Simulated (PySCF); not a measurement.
# CH₉BN₂Si: core binding energies at several levels of theory

How much do the core binding energies of CH₉BN₂Si (`BN[Si@H](C)N`) depend on the level of theory, and what does each level cost?

The runs use PySCF 2.14.0, with density-fitted response routines of our own; the level of theory stands in each step. All values are computed, except where a source is named. Atoms count from 0, in the outputs and in this text.

### Step 1. The starting structure

14 atoms, charge 0, multiplicity 1; geometry from: GFN2-xTB. The atoms were then displaced at random by about 0.01 Å, so the start is not that level's minimum.

Bonds of the start (Å): B0–N1 1.41, N1–Si2 1.75, Si2–C3 1.85, Si2–N4 1.72, B0–H5 1.19, B0–H6 1.15, N1–H7 0.99, Si2–H8 1.51, C3–H9 1.10, C3–H10 1.11, C3–H11 1.09, N4–H12 1.03, N4–H13 0.99.

### Step 2. Relaxing the molecule at PBE0-D3(BJ)/def2-SVP

Job settings and geometry (Å):

```
{"job": {"xc": "PBE0", "basis": "def2-SVP", "d3": "d3bj", "grid": 1, "shake": 0.01, "kind": "geom"}, "charge": 0, "multiplicity": 1}
B      1.967650    -1.104940    -0.923870
N      0.723930    -1.006720    -0.265690
Si    -0.061180     0.389690     0.450100
C     -1.740680    -0.109800     1.029790
N     -0.225830     1.546840    -0.812190
H      2.581040    -0.096900    -1.040430
H      2.329360    -2.105820    -1.361950
H      0.221580    -1.854770    -0.182900
H      0.778170     0.820420     1.629770
H     -2.384630    -0.477630     0.220420
H     -2.299150     0.731410     1.481720
H     -1.726760    -0.890470     1.794360
H     -0.719690     2.435380    -0.624160
H      0.549050     1.708220    -1.402730
```

The run is started by

```console
$ OMP_NUM_THREADS=1 python probes_run.py task.json out
```

The driver reads the jobs from task.json and runs them one after another.

The log of the run:

```text
step   0  E = -466.90157685  max force = 0.029055
step   1  E = -466.90618757  max force = 0.006695
step   2  E = -466.90668848  max force = 0.002041
step   3  E = -466.90682333  max force = 0.003361
step   4  E = -466.90691442  max force = 0.001322
step   5  E = -466.90694609  max force = 0.000508
step   6  E = -466.90697898  max force = 0.001079
step   7  E = -466.90702563  max force = 0.001957
step   8  E = -466.90723086  max force = 0.004056
step   9  E = -466.90737221  max force = 0.002079
step  10  E = -466.90757204  max force = 0.002722
step  11  E = -466.90774862  max force = 0.003592
step  12  E = -466.90801518  max force = 0.004148
step  13  E = -466.90836572  max force = 0.004298
step  14  E = -466.90888529  max force = 0.004870
step  15  E = -466.90939305  max force = 0.004964
step  16  E = -466.90980272  max force = 0.003787
step  17  E = -466.91001574  max force = 0.001685
step  18  E = -466.91005091  max force = 0.001073
step  19  E = -466.91006476  max force = 0.000462
step  20  E = -466.91007421  max force = 0.000264
optimisation converged
```

Run time: 68 s. Hardware: 1 thread of Intel Xeon 6975P-C, shared host; peak memory 0.49 GiB.

Step by step:

| step | energy from step 0 (eV) | largest force component (eV/Å) |
| --- | --- | --- |
| 0 | 0.0000 | 1.4941 |
| 1 | -0.1255 | 0.3443 |
| 2 | -0.1391 | 0.1050 |
| 3 | -0.1428 | 0.1728 |
| 4 | -0.1452 | 0.0680 |
| 5 | -0.1461 | 0.0261 |
| 6 | -0.1470 | 0.0555 |
| 7 | -0.1483 | 0.1006 |
| 8 | -0.1539 | 0.2086 |
| 9 | -0.1577 | 0.1069 |
| 10 | -0.1631 | 0.1400 |
| 11 | -0.1679 | 0.1847 |
| 12 | -0.1752 | 0.2133 |
| 13 | -0.1847 | 0.2210 |
| 14 | -0.1989 | 0.2504 |
| 15 | -0.2127 | 0.2553 |
| 16 | -0.2238 | 0.1947 |
| 17 | -0.2296 | 0.0866 |
| 18 | -0.2306 | 0.0552 |
| 19 | -0.2310 | 0.0238 |
| 20 | -0.2312 | 0.0136 |

Distances of close pairs at the start and the end, largest changes first:

```csv
bond,before (Å),after (Å),change (Å)
B0–H6,1.151,1.212,+0.061
N1–H7,0.989,1.017,+0.028
N4–H13,0.988,1.014,+0.027
B0–H5,1.186,1.212,+0.026
Si2–C3,1.846,1.870,+0.024
N4–H12,1.034,1.014,-0.020
Si2–H8,1.511,1.495,-0.016
B0–N1,1.411,1.399,-0.011
```

The next job starts from the end point, and lists it.

| at the end point | value |
| --- | --- |
| point group (found at 0.08 Å tolerance) | C1 |
| rotational constants (GHz, main isotopes) | 5.688, 2.719, 2.087 |
| dipole moment (D) | 2.79 |

### Step 3. Core holes by ΔSCF: SCAN, X2C

Job settings and geometry (Å):

```
{"job": {"kind": "xps"}, "charge": 0, "multiplicity": 1}
B      1.806228    -1.596807    -0.544116
N      0.651889    -0.835071    -0.756847
Si     0.022607     0.481985     0.232994
C     -1.532288    -0.004450     1.150503
N     -0.409985     1.756047    -0.855079
H      2.514653    -1.348566     0.406851
H      2.087506    -2.492710    -1.310819
H      0.089624    -1.066834    -1.572592
H      1.117797     0.779799     1.205590
H     -2.328725    -0.298425     0.449252
H     -1.908862     0.827751     1.766805
H     -1.331392    -0.853575     1.821420
H     -1.102169     2.438933    -0.568515
H      0.302811     2.191682    -1.430415
```

With the program's defaults for keys left out, this is: delta-SCF UKS SCAN, pcX-2 on the ionised atom, pcseg-1 elsewhere, spin-free X2C.

The log of the run:

```text
ground state, core basis on atom 0 (B), 150 functions
  cycle   1  E = -467.84973897  |g| = 6.88e-01
  cycle   2  E = -467.72454830  |g| = 9.80e-01
  cycle   3  E = -467.95780597  |g| = 1.36e-01
  cycle   4  E = -467.96281183  |g| = 3.55e-02
  cycle   5  E = -467.96308468  |g| = 1.43e-02
  cycle   6  E = -467.96313172  |g| = 5.20e-03
  cycle   7  E = -467.96313759  |g| = 1.59e-03
  cycle   8  E = -467.96313877  |g| = 5.64e-04
  cycle   9  E = -467.96313721  |g| = 7.83e-05
  E(ground) = -468.00644998 Eh
hole in B 1s of atom 0
  cycle   1  E = -460.37378557  |g| = 1.16e+00
  cycle   2  E = -458.30644562  |g| = 1.89e+00
  cycle   3  E = -460.46534537  |g| = 7.85e-01
  cycle   4  E = -460.74059580  |g| = 2.49e-01
  cycle   5  E = -460.75556968  |g| = 2.31e-01
  cycle   6  E = -460.78035872  |g| = 7.24e-02
  cycle   7  E = -460.78302313  |g| = 2.11e-02
  cycle   8  E = -460.78342926  |g| = 1.30e-02
  cycle   9  E = -460.78368579  |g| = 9.12e-03
  cycle  10  E = -460.78388869  |g| = 7.20e-03
  cycle  11  E = -460.78401661  |g| = 3.74e-03
  cycle  12  E = -460.78404912  |g| = 1.91e-03
  cycle  13  E = -460.78405880  |g| = 7.98e-04
  cycle  14  E = -460.78406155  |g| = 2.82e-04
  E(ion) = -460.82709991 Eh   <S^2> = 0.9023   hole on atom = 1.000   binding energy = 195.360 eV
ground state, core basis on atom 1 (N), 150 functions
  cycle   1  E = -467.98431045  |g| = 7.19e-02
  cycle   2  E = -467.98430097  |g| = 1.26e-02
  cycle   3  E = -467.98424620  |g| = 1.99e-02
  cycle   4  E = -467.98434328  |g| = 3.26e-03
  cycle   5  E = -467.98434393  |g| = 2.85e-04
  E(ground) = -468.02421561 Eh
hole in N 1s of atom 1
  cycle   1  E = -452.40929639  |g| = 1.87e+00
  cycle   2  E = -451.69569650  |g| = 2.10e+00
  cycle   3  E = -453.05608990  |g| = 4.17e-01
  cycle   4  E = -453.09603049  |g| = 2.30e-01
  cycle   5  E = -453.11933464  |g| = 6.37e-02
  cycle   6  E = -453.12105242  |g| = 1.32e-02
  cycle   7  E = -453.12112961  |g| = 5.95e-03
  cycle   8  E = -453.12115054  |g| = 1.67e-03
  cycle   9  E = -453.12115243  |g| = 6.44e-04
  cycle  10  E = -453.12115345  |g| = 1.41e-04
  E(ion) = -453.15936546 Eh   <S^2> = 0.7658   hole on atom = 1.000   binding energy = 404.493 eV
ground state, core basis on atom 2 (Si), 161 functions
  cycle   1  E = -468.07410743  |g| = 2.90e-01
  cycle   2  E = -468.07415660  |g| = 5.14e-02
  cycle   3  E = -468.07414465  |g| = 4.24e-02
  cycle   4  E = -468.07443839  |g| = 1.04e-02
  cycle   5  E = -468.07446261  |g| = 2.17e-03
  cycle   6  E = -468.07446561  |g| = 2.77e-04
  E(ground) = -468.07467990 Eh
hole in Si 1s of atom 2
  cycle   1  E = -399.14055507  |g| = 4.35e+00
  cycle   2  E = -399.15662875  |g| = 2.20e+00
  cycle   3  E = -399.79025313  |g| = 8.32e-01
  cycle   4  E = -400.15878562  |g| = 2.69e-01
  cycle   5  E = -400.18767062  |g| = 1.22e-01
  cycle   6  E = -400.19407878  |g| = 3.70e-02
  cycle   7  E = -400.19463697  |g| = 1.14e-02
  cycle   8  E = -400.19469069  |g| = 5.91e-03
  cycle   9  E = -400.19470736  |g| = 1.59e-03
  cycle  10  E = -400.19470874  |g| = 2.15e-04
  E(ion) = -400.20290138 Eh   <S^2> = 0.7520   hole on atom = 1.000   binding energy = 1846.885 eV
hole in Si 2p of atom 2
  cycle   1  E = -463.80233773  |g| = 1.24e+00
  cycle   2  E = -463.61711926  |g| = 1.17e+00
  cycle   3  E = -464.07564748  |g| = 2.99e-01
  cycle   4  E = -464.12170892  |g| = 9.48e-02
  cycle   5  E = -464.12445245  |g| = 5.39e-02
  cycle   6  E = -464.12587193  |g| = 8.19e-03
  cycle   7  E = -464.12589811  |g| = 4.13e-03
  cycle   8  E = -464.12590633  |g| = 1.60e-03
  cycle   9  E = -464.12590725  |g| = 3.14e-04
  E(ion) = -464.13688000 Eh   <S^2> = 0.7516   hole on atom = 1.003   binding energy = 107.153 eV
  2p3/2 = 106.925 eV   2p1/2 = 107.549 eV
ground state, core basis on atom 3 (C), 150 functions
  cycle   1  E = -467.96970842  |g| = 6.19e-02
  cycle   2  E = -467.96967779  |g| = 2.97e-02
  cycle   3  E = -467.96979900  |g| = 2.08e-02
  cycle   4  E = -467.96989977  |g| = 4.18e-03
  cycle   5  E = -467.96990587  |g| = 6.41e-04
  cycle   6  E = -467.96990600  |g| = 2.33e-04
  E(ground) = -468.01184488 Eh
hole in C 1s of atom 3
  cycle   1  E = -456.74016324  |g| = 1.50e+00
  cycle   2  E = -456.21435339  |g| = 1.71e+00
  cycle   3  E = -457.26744165  |g| = 3.08e-01
  cycle   4  E = -457.29740691  |g| = 1.37e-01
  cycle   5  E = -457.30504426  |g| = 4.80e-02
  cycle   6  E = -457.30598471  |g| = 1.08e-02
  cycle   7  E = -457.30602615  |g| = 6.77e-03
  cycle   8  E = -457.30605040  |g| = 2.43e-03
  cycle   9  E = -457.30605326  |g| = 8.27e-04
  cycle  10  E = -457.30605403  |g| = 3.16e-04
  E(ion) = -457.34734504 Eh   <S^2> = 0.7668   hole on atom = 1.000   binding energy = 290.196 eV
ground state, core basis on atom 4 (N), 150 functions
  cycle   1  E = -467.98482282  |g| = 7.35e-02
  cycle   2  E = -467.98475875  |g| = 2.51e-02
  cycle   3  E = -467.98468099  |g| = 3.16e-02
  cycle   4  E = -467.98490368  |g| = 2.93e-03
  cycle   5  E = -467.98490591  |g| = 6.54e-04
  cycle   6  E = -467.98490409  |g| = 1.26e-04
  E(ground) = -468.02457510 Eh
hole in N 1s of atom 4
  cycle   1  E = -452.41535432  |g| = 1.86e+00
  cycle   2  E = -451.21450272  |g| = 2.17e+00
  cycle   3  E = -452.98730470  |g| = 4.95e-01
  cycle   4  E = -453.09639597  |g| = 1.73e-01
  cycle   5  E = -453.11283860  |g| = 5.92e-02
  cycle   6  E = -453.11428381  |g| = 2.40e-02
  cycle   7  E = -453.11453027  |g| = 9.06e-03
  cycle   8  E = -453.11457585  |g| = 2.35e-03
  cycle   9  E = -453.11457912  |g| = 1.00e-03
  cycle  10  E = -453.11457917  |g| = 3.43e-04
  E(ion) = -453.15334920 Eh   <S^2> = 0.7642   hole on atom = 1.000   binding energy = 404.667 eV
```

Run time: 27 s. Hardware: 1 thread of Intel Xeon 6975P-C, shared host; peak memory 0.64 GiB.

Binding energies by hole, beside the orbital energy of the ground state; the difference holds orbital relaxation and, for a density functional, its self-interaction error:

| hole | stands for | environment | ΔSCF (eV; 2p as the shell's mean) | −ε (eV) | ⟨S²⟩ |
| --- | --- | --- | --- | --- | --- |
| B1s on B0 | B0 | boron bonded to N, 2 H | 195.36 (doubtful) | 179.6 | 0.902 |
| N1s on N1 | N1 | nitrogen bonded to B, Si, H | 404.49 | 385.7 | 0.766 |
| Si1s on Si2 | Si2 | silicon bonded to C, 2 N, H | 1846.89 | 1793.6 | 0.752 |
| Si2p on Si2 | Si2 | silicon bonded to C, 2 N, H | 107.13 | 96.3 | 0.752 |
| C1s on C3 | C3 | methyl carbon bonded to Si | 290.20 | 273.2 | 0.767 |
| N1s on N4 | N4 | nitrogen bonded to Si, 2 H | 404.67 | 385.5 | 0.764 |

Doubtful: the ion did not converge, its hole moved, or its ⟨S²⟩ is well above 0.75.

With the spin-orbit splitting: Si2 2p3/2 106.92, 2p1/2 107.55 eV. The table gives each 2p level as the mean over the whole 2p shell (two parts 2p3/2, one part 2p1/2), which differs a little from the single hole in the log.

### Step 4. X-ray photoelectron lines: B3LYP, X2C

Settings changed since step 3:

```diff
@@ -1,2 +1,2 @@
-{"job": {"kind": "xps"}, "charge": 0, "multiplicity": 1}
+{"job": {"kind": "xps", "xc": "B3LYP"}, "charge": 0, "multiplicity": 1}
 B      1.806228    -1.596807    -0.544116
```

Method: delta-SCF UKS B3LYP, pcX-2 on the ionised atom, pcseg-1 elsewhere, spin-free X2C.

The log of the run:

```text
ground state, core basis on atom 0 (B), 150 functions
  cycle   1  E = -468.01280913  |g| = 5.95e-01
  cycle   2  E = -467.94529177  |g| = 8.06e-01
  cycle   3  E = -468.09363141  |g| = 9.43e-02
  cycle   4  E = -468.09575813  |g| = 3.02e-02
  cycle   5  E = -468.09595973  |g| = 9.40e-03
  cycle   6  E = -468.09598159  |g| = 2.67e-03
  cycle   7  E = -468.09598217  |g| = 7.82e-04
  cycle   8  E = -468.09598185  |g| = 1.02e-04
  E(ground) = -468.09577553 Eh
hole in B 1s of atom 0
  cycle   1  E = -460.49121838  |g| = 1.16e+00
  cycle   2  E = -458.53953984  |g| = 1.85e+00
  cycle   3  E = -460.60760313  |g| = 7.70e-01
  cycle   4  E = -460.86633133  |g| = 2.34e-01
  cycle   5  E = -460.89023191  |g| = 1.75e-01
  cycle   6  E = -460.90237554  |g| = 6.44e-02
  cycle   7  E = -460.90425698  |g| = 1.64e-02
  cycle   8  E = -460.90441382  |g| = 6.05e-03
  cycle   9  E = -460.90446325  |g| = 3.20e-03
  cycle  10  E = -460.90449902  |g| = 2.01e-03
  cycle  11  E = -460.90451893  |g| = 6.96e-04
  cycle  12  E = -460.90451998  |g| = 1.64e-04
  E(ion) = -460.90429968 Eh   <S^2> = 0.7871   hole on atom = 1.000   binding energy = 195.690 eV
ground state, core basis on atom 1 (N), 150 functions
  cycle   1  E = -468.11270775  |g| = 5.47e-02
  cycle   2  E = -468.11257755  |g| = 3.35e-02
  cycle   3  E = -468.11265305  |g| = 2.81e-02
  cycle   4  E = -468.11281571  |g| = 2.37e-03
  cycle   5  E = -468.11281556  |g| = 1.89e-04
  E(ground) = -468.11260924 Eh
hole in N 1s of atom 1
  cycle   1  E = -452.54831880  |g| = 1.88e+00
  cycle   2  E = -452.03573538  |g| = 2.02e+00
  cycle   3  E = -453.22060746  |g| = 3.05e-01
  cycle   4  E = -453.24633506  |g| = 1.23e-01
  cycle   5  E = -453.25238790  |g| = 3.83e-02
  cycle   6  E = -453.25298352  |g| = 6.46e-03
  cycle   7  E = -453.25300325  |g| = 2.48e-03
  cycle   8  E = -453.25300665  |g| = 7.62e-04
  cycle   9  E = -453.25300717  |g| = 2.48e-04
  E(ion) = -453.25276334 Eh   <S^2> = 0.7588   hole on atom = 1.000   binding energy = 404.357 eV
ground state, core basis on atom 2 (Si), 161 functions
  cycle   1  E = -468.17683380  |g| = 1.69e-01
  cycle   2  E = -468.17684737  |g| = 5.47e-02
  cycle   3  E = -468.17685928  |g| = 4.48e-02
  cycle   4  E = -468.17722712  |g| = 1.32e-02
  cycle   5  E = -468.17726315  |g| = 1.18e-03
  cycle   6  E = -468.17726359  |g| = 9.17e-05
  E(ground) = -468.17709180 Eh
hole in Si 1s of atom 2
  cycle   1  E = -399.28146088  |g| = 4.39e+00
  cycle   2  E = -399.52984343  |g| = 2.06e+00
  cycle   3  E = -400.11305384  |g| = 6.78e-01
  cycle   4  E = -400.32553334  |g| = 2.37e-01
  cycle   5  E = -400.34944624  |g| = 8.92e-02
  cycle   6  E = -400.35301802  |g| = 1.30e-02
  cycle   7  E = -400.35308404  |g| = 4.71e-03
  cycle   8  E = -400.35309482  |g| = 1.43e-03
  cycle   9  E = -400.35309637  |g| = 3.84e-04
  E(ion) = -400.35299426 Eh   <S^2> = 0.7516   hole on atom = 1.000   binding energy = 1845.588 eV
hole in Si 2p of atom 2
  cycle   1  E = -463.91295321  |g| = 1.24e+00
  cycle   2  E = -463.85886550  |g| = 1.06e+00
  cycle   3  E = -464.21274521  |g| = 2.22e-01
  cycle   4  E = -464.23646689  |g| = 7.80e-02
  cycle   5  E = -464.23849409  |g| = 3.73e-02
  cycle   6  E = -464.23915059  |g| = 3.89e-03
  cycle   7  E = -464.23915852  |g| = 1.09e-03
  cycle   8  E = -464.23915901  |g| = 5.55e-04
  cycle   9  E = -464.23915900  |g| = 1.67e-04
  E(ion) = -464.23905255 Eh   <S^2> = 0.7518   hole on atom = 1.002   binding energy = 107.160 eV
  2p3/2 = 106.930 eV   2p1/2 = 107.550 eV
ground state, core basis on atom 3 (C), 150 functions
  cycle   1  E = -468.10026930  |g| = 4.48e-02
  cycle   2  E = -468.10026479  |g| = 2.09e-02
  cycle   3  E = -468.10031800  |g| = 1.54e-02
  cycle   4  E = -468.10037205  |g| = 2.90e-03
  cycle   5  E = -468.10037513  |g| = 4.51e-04
  E(ground) = -468.10032908 Eh
hole in C 1s of atom 3
  cycle   1  E = -456.87461697  |g| = 1.51e+00
  cycle   2  E = -456.46461715  |g| = 1.65e+00
  cycle   3  E = -457.40727974  |g| = 2.50e-01
  cycle   4  E = -457.42875128  |g| = 9.49e-02
  cycle   5  E = -457.43241917  |g| = 2.72e-02
  cycle   6  E = -457.43273939  |g| = 4.75e-03
  cycle   7  E = -457.43275031  |g| = 2.57e-03
  cycle   8  E = -457.43275425  |g| = 1.14e-03
  cycle   9  E = -457.43275541  |g| = 4.04e-04
  E(ion) = -457.43265807 Eh   <S^2> = 0.7595   hole on atom = 1.000   binding energy = 290.282 eV
ground state, core basis on atom 4 (N), 150 functions
  cycle   1  E = -468.11409725  |g| = 5.28e-02
  cycle   2  E = -468.11405650  |g| = 2.18e-02
  cycle   3  E = -468.11404351  |g| = 2.31e-02
  cycle   4  E = -468.11415290  |g| = 8.21e-04
  cycle   5  E = -468.11415124  |g| = 1.36e-04
  E(ground) = -468.11377023 Eh
hole in N 1s of atom 4
  cycle   1  E = -452.55464826  |g| = 1.87e+00
  cycle   2  E = -452.15128397  |g| = 1.94e+00
  cycle   3  E = -453.21893569  |g| = 2.80e-01
  cycle   4  E = -453.24142704  |g| = 9.12e-02
  cycle   5  E = -453.24476389  |g| = 3.35e-02
  cycle   6  E = -453.24521935  |g| = 8.06e-03
  cycle   7  E = -453.24525167  |g| = 2.25e-03
  cycle   8  E = -453.24525457  |g| = 8.09e-04
  cycle   9  E = -453.24525545  |g| = 3.24e-04
  E(ion) = -453.24498616 Eh   <S^2> = 0.7583   hole on atom = 1.000   binding energy = 404.600 eV
```

It took 29 s on 1 thread of Intel Xeon 6975P-C, shared host; peak memory 0.68 GiB.

Binding energies by hole, beside the orbital energy of the ground state; the difference holds orbital relaxation and, for a density functional, its self-interaction error:

```csv
hole,stands for,environment,ΔSCF (eV; 2p as the shell's mean),−ε (eV),⟨S²⟩
B1s on B0,B0,"boron bonded to N, 2 H",195.69,183.2,0.787
N1s on N1,N1,"nitrogen bonded to B, Si, H",404.36,389.4,0.759
Si1s on Si2,Si2,"silicon bonded to C, 2 N, H",1845.59,1803.1,0.752
Si2p on Si2,Si2,"silicon bonded to C, 2 N, H",107.14,98.9,0.752
C1s on C3,C3,methyl carbon bonded to Si,290.28,276.5,0.759
N1s on N4,N4,"nitrogen bonded to Si, 2 H",404.60,389.3,0.758
```

With the spin-orbit splitting: Si2 2p3/2 106.93, 2p1/2 107.55 eV. The table gives each 2p level as the mean over the whole 2p shell (two parts 2p3/2, one part 2p1/2), which differs a little from the single hole in the log.

(Part 1 of 4 ends here.)
